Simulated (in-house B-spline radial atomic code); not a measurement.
# Dy²⁶⁺: excited configurations in jj coupling

Wanted: excitation energies of Dy²⁶⁺ as differences of total energies (ΔSCF).

Method: Dirac-Hartree-Fock, average of configuration, Fermi nucleus, basis-set limit. Code: in-house B-spline radial atomic code version 1.

## Step 1: Starting point

```
element       : dysprosium (Z = 66)
charge        : +26
electrons     : 40
configuration : 1s2 2s2 2p6 3s2 3p6 3d10 4s2 4p6 4d-4
Hamiltonian   : Dirac-Coulomb
nucleus       : Fermi, rms radius 5.222 fm
```

In configurations, a minus sign after the shell means j = l − 1/2 and a plus sign j = l + 1/2; the count of electrons follows.

Settings, as recorded:

```ini
Z = 66
electrons = 40.0
configuration = 1s2 2s2 2p6 3s2 3p6 3d10 4s2 4p6 4d-4
hamiltonian = dirac
method = hf
spin_polarised = False
nucleus = fermi
rms_radius = 5.2218
mass_number = 164
atomic_mass = 163.929180819
speed_of_light = 137.035999084
```

This reference run was done before. Its total energy is -11849.033812 hartree, and its levels are (the highest eight at most):

```csv
orbital,occupation,energy (eV),<r> (bohr)
3p1/2,2,-2731.34,0.2218
3p3/2,4,-2557.84,0.2343
3d3/2,4,-2218.40,0.2070
3d5/2,6,-2175.69,0.2115
4s1/2,2,-1195.40,0.4926
4p1/2,2,-1115.75,0.4947
4p3/2,4,-1054.80,0.5159
4d3/2,4,-925.92,0.5150
```

## Step 2: Configuration 1s2 2s2 2p6 3s2 3p6 3d10 4s2 4p-2 4p+3 4d-3 4d+1 5g-1

Settings: those of step 1 with these lines changed.

```diff
@@ -2,3 +2,3 @@
 electrons = 40.0
-configuration = 1s2 2s2 2p6 3s2 3p6 3d10 4s2 4p6 4d-4
+configuration = 1s2 2s2 2p6 3s2 3p6 3d10 4s2 4p-2 4p+3 4d-3 4d+1 5g-1
 hamiltonian = dirac
```

Main fields of the result record, rounded:

```text
status: converged
iterations: 8
energy [hartree]: {"total": -11824.8705091, "kinetic": 13001.5826259, "nuclear": -27826.0020685, "coulomb": 3222.48131285, "exact_exchange": -222.932379377}
breit [hartree]: {"gaunt": 12.78391, "retardation": -1.335762, "frequency_dependence": -0.1840489}
qed [hartree]: {"self_energy": 9.10317, "uehling": -1.514327, "wichmann_kroll": 0.05028076}
recoil [hartree]: 0.02582547
total_with_corrections [hartree]: -11805.9414585
orbitals [hartree, bohr; first row names the columns]:
  - ["name", "occ", "eps", "<r>"]
  - ["1s1/2", 2.0, -2021.4171, 0.021115]
  - ["2s1/2", 2.0, -368.47237, 0.089108]
  - ["2p1/2", 2.0, -351.35504, 0.074434]
  - ["2p3/2", 4.0, -321.7478, 0.081434]
  - ["3s1/2", 2.0, -108.65476, 0.23167]
  - ["3p1/2", 2.0, -101.234, 0.22156]
  - ["3p3/2", 4.0, -94.82708, 0.23442]
  - ["3d3/2", 4.0, -82.363378, 0.20709]
  - ["3d5/2", 6.0, -80.862576, 0.21117]
  - ["4s1/2", 2.0, -44.330961, 0.49034]
  - ["4p1/2", 2.0, -41.376132, 0.49221]
  - ["4p3/2", 3.0, -39.341742, 0.5125]
  - ["4d3/2", 3.0, -34.53259, 0.51098]
  - ["4d5/2", 1.0, -34.045486, 0.5172]
  - ["5g7/2", 1.0, -15.043833, 0.95311]
sum_r [bohr^k]: {"-1": 421.6207, "1": 11.1404, "2": 5.248604}
energy_minus_base [hartree]: 24.1633028
energy_minus_base_with_corrections [hartree]: 24.1230683
```

Run time: 0.67 s. Hardware: 1 thread, shared host.

energy_minus_base is the energy less that of the reference run.

## Step 3: Run with 1s2 2s2 2p6 3s2 3p6 3d10 4s2 4p6 4d+3 6d+1

Settings: those of step 2 with these lines changed.

```diff
@@ -2,3 +2,3 @@
 electrons = 40.0
-configuration = 1s2 2s2 2p6 3s2 3p6 3d10 4s2 4p-2 4p+3 4d-3 4d+1 5g-1
+configuration = 1s2 2s2 2p6 3s2 3p6 3d10 4s2 4p6 4d+3 6d+1
 hamiltonian = dirac
```

Result record:

```text
status: converged
iterations: 8
energy [hartree]: {"total": -11826.4836727, "kinetic": 13002.0544647, "nuclear": -27814.298115, "coulomb": 3209.9239456, "exact_exchange": -224.163967984}
breit [hartree]: {"gaunt": 12.78809, "retardation": -1.340679, "frequency_dependence": -0.1867115}
qed [hartree]: {"self_energy": 9.109275, "uehling": -1.51432, "wichmann_kroll": 0.05028133}
recoil [hartree]: 0.02582529
total_with_corrections [hartree]: -11807.5519088
orbitals [hartree, bohr; first row names the columns]:
  - ["name", "occ", "eps", "<r>"]
  - ["1s1/2", 2.0, -2021.64, 0.021115]
  - ["2s1/2", 2.0, -368.81428, 0.089112]
  - ["2p1/2", 2.0, -351.56347, 0.074425]
  - ["2p3/2", 4.0, -322.1546, 0.081438]
  - ["3s1/2", 2.0, -109.03006, 0.23165]
  - ["3p1/2", 2.0, -101.55925, 0.22147]
  - ["3p3/2", 4.0, -95.240619, 0.23416]
  - ["3d3/2", 4.0, -82.574294, 0.20728]
  - ["3d5/2", 6.0, -81.31244, 0.21109]
  - ["4s1/2", 2.0, -44.80561, 0.49]
  - ["4p1/2", 2.0, -41.346493, 0.49232]
  - ["4p3/2", 4.0, -39.834983, 0.5121]
  - ["4d5/2", 3.0, -34.526274, 0.51605]
  - ["6d5/2", 1.0, -12.533966, 1.5197]
sum_r [bohr^k]: {"-1": 421.4434, "1": 11.71445, "2": 6.845028}
energy_minus_base [hartree]: 22.5501393
energy_minus_base_with_corrections [hartree]: 22.512618
```

Run time: 0.58 s. Hardware: 1 thread, shared host.

## Step 4: Run with 1s2 2s2 2p6 3s2 3p6 3d10 4s2 4p6 4d+3 8d-1

Settings: those of step 3 with these lines changed.

```diff
@@ -2,3 +2,3 @@
 electrons = 40.0
-configuration = 1s2 2s2 2p6 3s2 3p6 3d10 4s2 4p6 4d+3 6d+1
+configuration = 1s2 2s2 2p6 3s2 3p6 3d10 4s2 4p6 4d+3 8d-1
 hamiltonian = dirac
```

Result record:

```text
status: converged
iterations: 8
energy [hartree]: {"total": -11820.6164319, "kinetic": 12996.2713239, "nuclear": -27788.3681778, "coulomb": 3195.55869692, "exact_exchange": -224.078274902}
breit [hartree]: {"gaunt": 12.78679, "retardation": -1.340189, "frequency_dependence": -0.1867025}
qed [hartree]: {"self_energy": 9.109347, "uehling": -1.514348, "wichmann_kroll": 0.05028228}
recoil [hartree]: 0.02581813
total_with_corrections [hartree]: -11801.6854346
orbitals [hartree, bohr; first row names the columns]:
  - ["name", "occ", "eps", "<r>"]
  - ["1s1/2", 2.0, -2022.0351, 0.021115]
  - ["2s1/2", 2.0, -369.20622, 0.089111]
  - ["2p1/2", 2.0, -351.96138, 0.074424]
  - ["2p3/2", 4.0, -322.5444, 0.081436]
  - ["3s1/2", 2.0, -109.40026, 0.23163]
  - ["3p1/2", 2.0, -101.9321, 0.22145]
  - ["3p3/2", 4.0, -95.609625, 0.23413]
  - ["3d3/2", 4.0, -82.952046, 0.20723]
  - ["3d5/2", 6.0, -81.682263, 0.21106]
  - ["4s1/2", 2.0, -45.141572, 0.48975]
  - ["4p1/2", 2.0, -41.683809, 0.49202]
  - ["4p3/2", 4.0, -40.16712, 0.51178]
  - ["4d5/2", 3.0, -34.854257, 0.51585]
  - ["8d3/2", 1.0, -6.6660749, 2.9363]
sum_r [bohr^k]: {"-1": 421.0505, "1": 13.12749, "2": 13.90003}
energy_minus_base [hartree]: 28.41738
energy_minus_base_with_corrections [hartree]: 28.3790922
```

Wall time 0.77 s (1 thread, shared host).

## Step 5: Configuration 1s2 2s2 2p6 3s2 3p6 3d10 4s2 4p-1 4p+4 4d-1 4d+3 8p+1

Settings: those of step 4 with these lines changed.

```diff
@@ -2,3 +2,3 @@
 electrons = 40.0
-configuration = 1s2 2s2 2p6 3s2 3p6 3d10 4s2 4p6 4d+3 8d-1
+configuration = 1s2 2s2 2p6 3s2 3p6 3d10 4s2 4p-1 4p+4 4d-1 4d+3 8p+1
 hamiltonian = dirac
```

Result record:

```text
status: converged
iterations: 8
energy [hartree]: {"total": -11814.4356903, "kinetic": 12985.7930882, "nuclear": -27770.2807643, "coulomb": 3192.02234961, "exact_exchange": -221.970363881}
breit [hartree]: {"gaunt": 12.75192, "retardation": -1.336509, "frequency_dependence": -0.1871456}
qed [hartree]: {"self_energy": 9.107706, "uehling": -1.514027, "wichmann_kroll": 0.0502696}
recoil [hartree]: 0.02581375
total_with_corrections [hartree]: -11795.5376583
orbitals [hartree, bohr; first row names the columns]:
  - ["name", "occ", "eps", "<r>"]
  - ["1s1/2", 2.0, -2022.2391, 0.021114]
  - ["2s1/2", 2.0, -369.25379, 0.089105]
  - ["2p1/2", 2.0, -352.0078, 0.074435]
  - ["2p3/2", 4.0, -322.59955, 0.081428]
  - ["3s1/2", 2.0, -109.42904, 0.23162]
  - ["3p1/2", 2.0, -101.90745, 0.22182]
  - ["3p3/2", 4.0, -95.648362, 0.23411]
  - ["3d3/2", 4.0, -83.011557, 0.20718]
  - ["3d5/2", 6.0, -81.713139, 0.21107]
  - ["4s1/2", 2.0, -45.049113, 0.48982]
  - ["4p1/2", 1.0, -41.901061, 0.49129]
  - ["4p3/2", 4.0, -40.162433, 0.51165]
  - ["4d3/2", 1.0, -35.06567, 0.51007]
  - ["4d5/2", 3.0, -34.861846, 0.51564]
  - ["8p3/2", 1.0, -7.0924127, 2.8284]
sum_r [bohr^k]: {"-1": 420.7765, "1": 13.03638, "2": 13.18764}
energy_minus_base [hartree]: 34.5981216
energy_minus_base_with_corrections [hartree]: 34.5268685
```

Wall time 0.82 s (1 thread, shared host).

## Step 6: Configuration 1s2 2s2 2p6 3s2 3p6 3d10 4s2 4p6 4d-1 4d+2 7s1

Settings: those of step 5 with these lines changed.

```diff
@@ -2,3 +2,3 @@
 electrons = 40.0
-configuration = 1s2 2s2 2p6 3s2 3p6 3d10 4s2 4p-1 4p+4 4d-1 4d+3 8p+1
+configuration = 1s2 2s2 2p6 3s2 3p6 3d10 4s2 4p6 4d-1 4d+2 7s1
 hamiltonian = dirac
```

Result record:

```text
status: converged
iterations: 8
energy [hartree]: {"total": -11824.4664554, "kinetic": 13001.3938982, "nuclear": -27804.8305633, "coulomb": 3202.39150991, "exact_exchange": -223.421300218}
breit [hartree]: {"gaunt": 12.79636, "retardation": -1.340398, "frequency_dependence": -0.186441}
qed [hartree]: {"self_energy": 9.111783, "uehling": -1.514874, "wichmann_kroll": 0.05029934}
recoil [hartree]: 0.02583342
total_with_corrections [hartree]: -11805.5238887
orbitals [hartree, bohr; first row names the columns]:
  - ["name", "occ", "eps", "<r>"]
  - ["1s1/2", 2.0, -2021.8101, 0.021115]
  - ["2s1/2", 2.0, -369.00354, 0.089111]
  - ["2p1/2", 2.0, -351.79093, 0.074431]
  - ["2p3/2", 4.0, -322.31565, 0.081435]
  - ["3s1/2", 2.0, -109.21155, 0.23163]
  - ["3p1/2", 2.0, -101.75175, 0.22149]
  - ["3p3/2", 4.0, -95.411037, 0.23411]
  - ["3d3/2", 4.0, -82.808155, 0.20719]
  - ["3d5/2", 6.0, -81.455111, 0.21111]
  - ["4s1/2", 2.0, -44.971002, 0.48979]
  - ["4p1/2", 2.0, -41.65011, 0.49198]
  - ["4p3/2", 4.0, -39.925775, 0.51208]
  - ["4d3/2", 1.0, -35.025992, 0.51001]
  - ["4d5/2", 2.0, -34.669455, 0.51611]
  - ["7s1/2", 1.0, -10.18023, 1.9986]
sum_r [bohr^k]: {"-1": 421.3, "1": 12.1859, "2": 8.689183}
energy_minus_base [hartree]: 24.5673566
energy_minus_base_with_corrections [hartree]: 24.5406381
```

Wall time 0.62 s (1 thread, shared host).

## Step 7: Configuration 1s2 2s2 2p6 3s2 3p6 3d10 4s2 4p6 4d-2 4d+2

Settings: those of step 6 with these lines changed.

```diff
@@ -2,3 +2,3 @@
 electrons = 40.0
-configuration = 1s2 2s2 2p6 3s2 3p6 3d10 4s2 4p6 4d-1 4d+2 7s1
+configuration = 1s2 2s2 2p6 3s2 3p6 3d10 4s2 4p6 4d-2 4d+2
 hamiltonian = dirac
```

Result record:

```text
status: converged
iterations: 8
energy [hartree]: {"total": -11848.2553513, "kinetic": 13024.8253112, "nuclear": -27902.9689475, "coulomb": 3255.10766648, "exact_exchange": -225.219381589}
breit [hartree]: {"gaunt": 12.81328, "retardation": -1.342872, "frequency_dependence": -0.1861954}
qed [hartree]: {"self_energy": 9.10598, "uehling": -1.514074, "wichmann_kroll": 0.05027317}
recoil [hartree]: 0.02582837
total_with_corrections [hartree]: -11829.3031298
orbitals [hartree, bohr; first row names the columns]:
  - ["name", "occ", "eps", "<r>"]
  - ["1s1/2", 2.0, -2020.278, 0.021115]
  - ["2s1/2", 2.0, -367.47683, 0.089122]
  - ["2p1/2", 2.0, -350.28377, 0.074443]
  - ["2p3/2", 4.0, -320.7759, 0.081445]
  - ["3s1/2", 2.0, -107.84453, 0.23185]
  - ["3p1/2", 2.0, -100.38616, 0.22175]
  - ["3p3/2", 4.0, -94.047905, 0.23438]
  - ["3d3/2", 4.0, -81.458818, 0.20744]
  - ["3d5/2", 6.0, -80.058809, 0.21143]
  - ["4s1/2", 2.0, -43.949078, 0.49247]
  - ["4p1/2", 2.0, -40.74073, 0.49487]
  - ["4p3/2", 4.0, -38.916401, 0.51548]
  - ["4d3/2", 2.0, -34.008559, 0.51458]
  - ["4d5/2", 2.0, -33.641447, 0.52089]
sum_r [bohr^k]: {"-1": 422.7869, "1": 10.74574, "2": 4.594718}
energy_minus_base [hartree]: 0.778460597
energy_minus_base_with_corrections [hartree]: 0.761396974
```

It took 0.5 s on 1 thread, shared host.

## Step 8: Configuration 1s2 2s2 2p6 3s2 3p6 3d10 4s2 4p6 4d-1 4d+3

Settings: those of step 7 with these lines changed.

```diff
@@ -2,3 +2,3 @@
 electrons = 40.0
-configuration = 1s2 2s2 2p6 3s2 3p6 3d10 4s2 4p6 4d-2 4d+2
+configuration = 1s2 2s2 2p6 3s2 3p6 3d10 4s2 4p6 4d-1 4d+3
 hamiltonian = dirac
```

Result record:

```text
status: converged
iterations: 8
energy [hartree]: {"total": -11847.9094992, "kinetic": 13023.7755428, "nuclear": -27900.8899536, "coulomb": 3254.52787631, "exact_exchange": -225.322964676}
breit [hartree]: {"gaunt": 12.80544, "retardation": -1.342862, "frequency_dependence": -0.1864141}
qed [hartree]: {"self_energy": 9.106972, "uehling": -1.514084, "wichmann_kroll": 0.05027348}
recoil [hartree]: 0.02582788
total_with_corrections [hartree]: -11828.9643437
orbitals [hartree, bohr; first row names the columns]:
  - ["name", "occ", "eps", "<r>"]
  - ["1s1/2", 2.0, -2020.31, 0.021115]
  - ["2s1/2", 2.0, -367.50232, 0.089121]
  - ["2p1/2", 2.0, -350.27158, 0.074437]
  - ["2p3/2", 4.0, -320.82422, 0.081447]
  - ["3s1/2", 2.0, -107.86171, 0.23184]
  - ["3p1/2", 2.0, -100.39107, 0.22171]
  - ["3p3/2", 4.0, -94.071682, 0.2344]
  - ["3d3/2", 4.0, -81.425309, 0.20749]
  - ["3d5/2", 6.0, -80.109949, 0.21138]
  - ["4s1/2", 2.0, -43.958097, 0.49243]
  - ["4p1/2", 2.0, -40.609144, 0.49499]
  - ["4p3/2", 4.0, -38.992718, 0.51527]
  - ["4d3/2", 1.0, -33.998859, 0.51455]
  - ["4d5/2", 3.0, -33.660832, 0.52076]
sum_r [bohr^k]: {"-1": 422.7554, "1": 10.75079, "2": 4.600594}
energy_minus_base [hartree]: 1.12431276
energy_minus_base_with_corrections [hartree]: 1.10018306
```

It took 0.5 s on 1 thread, shared host.

## Step 9: The excitation energies

| net move | configuration | energy above the reference (eV) | with Breit, QED, recoil (eV) | largest <r> (bohr) |
| --- | --- | --- | --- | --- |
| 2×4d3/2 → 2×4d5/2 | 1s2 2s2 2p6 3s2 3p6 3d10 4s2 4p6 4d-2 4d+2 | 21.183 | 20.719 | 0.521 |
| 3×4d3/2 → 3×4d5/2 | 1s2 2s2 2p6 3s2 3p6 3d10 4s2 4p6 4d-1 4d+3 | 30.594 | 29.938 | 0.521 |
| 4×4d3/2 → 3×4d5/2, 6d5/2 | 1s2 2s2 2p6 3s2 3p6 3d10 4s2 4p6 4d+3 6d+1 | 613.62 | 612.60 | 1.52 |
| 4d3/2, 4p3/2 → 4d5/2, 5g7/2 | 1s2 2s2 2p6 3s2 3p6 3d10 4s2 4p-2 4p+3 4d-3 4d+1 5g-1 | 657.52 | 656.42 | 0.953 |
| 3×4d3/2 → 2×4d5/2, 7s | 1s2 2s2 2p6 3s2 3p6 3d10 4s2 4p6 4d-1 4d+2 7s1 | 668.51 | 667.78 | 2.00 |
| 4×4d3/2 → 3×4d5/2, 8d3/2 | 1s2 2s2 2p6 3s2 3p6 3d10 4s2 4p6 4d+3 8d-1 | 773.28 | 772.23 | 2.94 |
| 3×4d3/2, 4p1/2 → 3×4d5/2, 8p3/2 | 1s2 2s2 2p6 3s2 3p6 3d10 4s2 4p-1 4p+4 4d-1 4d+3 8p+1 | 941.46 | 939.52 | 2.83 |

At the bottom stands 2×4d3/2 → 2×4d5/2 (21.183 eV), at the top 3×4d3/2, 4p1/2 → 3×4d5/2, 8p3/2 (941.46 eV). Two partly filled shells share a symmetry and can mix in the average, which may lower the energy, for: 4×4d3/2 → 3×4d5/2, 6d5/2. These are averages over configurations, without correlation, not spectroscopic levels.
